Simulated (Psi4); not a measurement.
# GeH2ClO (SMILES [O][GeH2][Cl]): UMP2/def2-SVPD

Aim: the vertical ionisation energy of GeH2ClO at UMP2/def2-SVPD, from 2 runs. 

The calculation is run with Psi4 1.11.

1 further run of the same task is left out (set aside as unsound or not needed).

## Step 1: Starting point

GeH2ClO: 5 atoms, total charge 0, spin state doublet. SMILES: `[O][GeH2][Cl]`. Geometry: relaxed at PBE0-D4/def2-TZVP.

Bond lengths: O1–Ge2 1.781 Å, Ge2–Cl3 2.144 Å, Ge2–H4 1.531 Å, Ge2–H5 1.531 Å. Angles: O1–Ge2–Cl3 110.8°, O1–Ge2–H4 106.5°, O1–Ge2–H5 106.5°, Cl3–Ge2–H4 108.2°, Cl3–Ge2–H5 108.2°, H4–Ge2–H5 116.7°.

## Step 2: A single-point energy at UMP2/def2-SVPD

clgeh2o.xyz reads:

```xyz
5
ClGeH2O
O     -0.272400    -0.591800     1.625500
Ge     0.123700    -0.081200    -0.034500
Cl    -1.347100     1.290100    -0.778900
H      0.081000    -1.343800    -0.899000
H      1.464600     0.653000     0.045400
```

run.py reads:

```python
import psi4

psi4.set_memory('2200 MB')
psi4.set_num_threads(1)
psi4.core.set_output_file('run.log', False)

with open('clgeh2o.xyz') as f:
    atoms = ''.join(f.readlines()[2:])
molecule = psi4.geometry('0 2\n' + atoms + 'symmetry c1')

psi4.set_options({
    'basis': 'def2-SVPD',
    'reference': 'uhf',
    'puream': True,
    'e_convergence': 1e-09,
    'd_convergence': 1e-08,
    'scf_type': 'pk',
    'num_frozen_docc': 15,
    'mp2_type': 'conv',
    'maxiter': 100,
})

E = psi4.energy('mp2', molecule=molecule)
print(f'mp2 energy: {E:.10f} Eh')
```

Launch:

```console
$ python run.py
```

run.log (excerpt; [...] marks lines left out):

```text
[...]
  Running in c1 symmetry.
[...]
  Nuclear repulsion =  264.047620248749411
[...]
  Multiplicity = 2
[...]
  Nalpha       = 30
  Nbeta        = 29
[...]
    Number of basis functions: 104
[...]
   @UHF iter   1: -2609.18781216449361   -3.25327e+00   2.05429e-02 ADIIS/DIIS
[...]
   @UHF iter  16: -2610.44466017167269   -5.00222e-12   9.43236e-09 DIIS
[...]
   @S^2 Observed:                7.586019387E-01
[...]
    Orbital Energies [Eh]
    ---------------------
    Alpha Occupied:
       1A   -405.276010     2A   -104.807283     3A    -52.199437
       4A    -46.301456     5A    -46.300931     6A    -46.300508
       7A    -20.636831     8A    -10.568232     9A     -8.042776
      10A     -8.040274    11A     -8.040236    12A     -7.257925
      13A     -5.237807    14A     -5.236336    15A     -5.234512
      16A     -1.717938    17A     -1.713779    18A     -1.709546
      19A     -1.706950    20A     -1.706541    21A     -1.341561
      22A     -1.096748    23A     -0.747643    24A     -0.674267
      25A     -0.589608    26A     -0.584233    27A     -0.535282
      28A     -0.509938    29A     -0.473890    30A     -0.461088
    Alpha Virtual:
[...]
  @UHF Final Energy: -2610.44466017167269
   => Energetics <=
    Nuclear Repulsion Energy =            264.0476202487494106
    One-Electron Energy =               -4159.8549757090468120
    Two-Electron Energy =                1285.3626952886249910
    Total Energy =                      -2610.4446601716726946
  UHF NO Occupations:
  HONO-2 :   28  A 1.9989367
  HONO-1 :   29  A 1.9979929
[...]
 Multipole Moments:
 ------------------------------------------------------------------------------------
     Multipole            Electronic (a.u.)      Nuclear  (a.u.)        Total (a.u.)
 ------------------------------------------------------------------------------------
 L = 1.  Multiply by 2.5417464519 to convert [e a0] to [Debye]
 Dipole X            :          1.9013064           -1.1800896            0.7212167
 Dipole Y            :         -1.1082821            0.8482108           -0.2600714
 Dipole Z            :         -0.4430075           -0.0640067           -0.5070142
 Magnitude           :                                                    0.9191595
[...]
	SCS-MP2 Total Energy (a.u.)        : -2610.94776474228820
	SOS-MP2 Total Energy (a.u.)        : -2610.89909969308064
	SCSN-MP2 Total Energy (a.u.)       : -2610.70161163148850
[...]
	SOS-PI-MP2 Total Energy (a.u.)     : -2610.97483961331545
[...]
	MP2 Total Energy (a.u.)            : -2610.96935492046896
[...]
```

The script printed:

```text
mp2 energy: -2610.9693549205 Eh
```

It took 20 s on 1 thread of Intel Xeon Platinum 8259CL at 2.50GHz (Skylake/Cascade Lake), shared host; peak memory 0.68 GiB.

## Step 3: The singlet cation

calc.in reads:

```
memory 2200 mb

molecule geom {
  1 1
  O     -0.272400    -0.591800     1.625500
  Ge     0.123700    -0.081200    -0.034500
  Cl    -1.347100     1.290100    -0.778900
  H      0.081000    -1.343800    -0.899000
  H      1.464600     0.653000     0.045400
  symmetry c1
}

set basis def2-SVPD
set reference rhf
set puream true
set e_convergence 1e-09
set d_convergence 1e-08
set scf_type pk
set num_frozen_docc 15
set mp2_type conv

e, wfn = energy('mp2', return_wfn=True)
```

Launch:

```console
$ psi4 calc.in calc.out -n 1
```

calc.out (excerpt; [...] marks lines left out):

```text
[...]
  Running in c1 symmetry.
[...]
  Nuclear repulsion =  264.047620248749411
[...]
  Multiplicity = 1
[...]
  Nalpha       = 29
  Nbeta        = 29
[...]
    Number of basis functions: 104
[...]
   @RHF iter   1: -2608.71560560001535   -2.78106e+00   2.05407e-02 ADIIS/DIIS
[...]
   @RHF iter  15: -2609.93936131998726   -1.63709e-11   7.36267e-09 DIIS
[...]
    Orbital Energies [Eh]
    ---------------------
    Doubly Occupied:
       1A   -405.527421     2A   -105.005488     3A    -52.451500
       4A    -46.553720     5A    -46.552648     6A    -46.552045
       7A    -21.083522     8A    -10.764750     9A     -8.239325
      10A     -8.236385    11A     -8.236208    12A     -7.509622
      13A     -5.491110    14A     -5.486190    15A     -5.484718
      16A     -1.974583    17A     -1.963956    18A     -1.958329
      19A     -1.956306    20A     -1.955980    21A     -1.648146
      22A     -1.289446    23A     -1.049171    24A     -0.964229
      25A     -0.887114    26A     -0.774727    27A     -0.721495
      28A     -0.664921    29A     -0.654200
[...]
  @RHF Final Energy: -2609.93936131998726
   => Energetics <=
    Nuclear Repulsion Energy =            264.0476202487494106
    One-Electron Energy =               -4144.6994592832461421
    Two-Electron Energy =                1270.7124777145097596
    Total Energy =                      -2609.9393613199872561
[...]
 Multipole Moments:
 ------------------------------------------------------------------------------------
     Multipole            Electronic (a.u.)      Nuclear  (a.u.)        Total (a.u.)
 ------------------------------------------------------------------------------------
 L = 1.  Multiply by 2.5417464519 to convert [e a0] to [Debye]
 Dipole X            :          2.2439110           -1.1800896            1.0638214
 Dipole Y            :         -1.9556998            0.8482108           -1.1074890
 Dipole Z            :          0.8469691           -0.0640067            0.7829623
 Magnitude           :                                                    1.7237395
[...]
	SCS-MP2 Total Energy (a.u.)        : -2610.43787181988273
	SOS-MP2 Total Energy (a.u.)        : -2610.42942596586181
	SCSN-MP2 Total Energy (a.u.)       : -2610.18299707000278
[...]
	SOS-PI-MP2 Total Energy (a.u.)     : -2610.46712324631380
[...]
	MP2 Total Energy (a.u.)            : -2610.45476352792411
[...]
```

Run time: 17 s. Hardware: 1 thread of Intel Xeon Platinum 8259CL at 2.50GHz (Skylake/Cascade Lake), shared host; peak memory 0.67 GiB.

## Step 4: Results

At UMP2/def2-SVPD, 15 core orbitals frozen:

| quantity | value |
| --- | --- |
| doublet GeH2ClO: total energy | -2610.96935 Eh |
| doublet GeH2ClO: HOMO energy (Hartree–Fock orbitals) (highest over α and β) | -12.55 eV |
| doublet GeH2ClO: LUMO energy (Hartree–Fock orbitals) (lowest over α and β) | 1.16 eV |
| doublet GeH2ClO: correlation energy (15 core orbitals frozen) | -524.7 mEh |
| doublet GeH2ClO: ⟨S²⟩ of the reference determinant | 0.759 |
| singlet cation: total energy | -2610.45476 Eh |
| singlet cation: HOMO energy (Hartree–Fock orbitals) | -17.80 eV |
| singlet cation: LUMO energy (Hartree–Fock orbitals) | -10.70 eV |
| singlet cation: HOMO–LUMO gap (Hartree–Fock orbitals) | 7.10 eV |
| singlet cation: correlation energy (15 core orbitals frozen) | -515.4 mEh |
| vertical ionisation energy (to the singlet cation) | 14.003 eV |

The vertical ionisation energy comes to 14.00 eV (1351 kJ/mol). Only the singlet of the ionised species was computed; a triplet could lie lower.
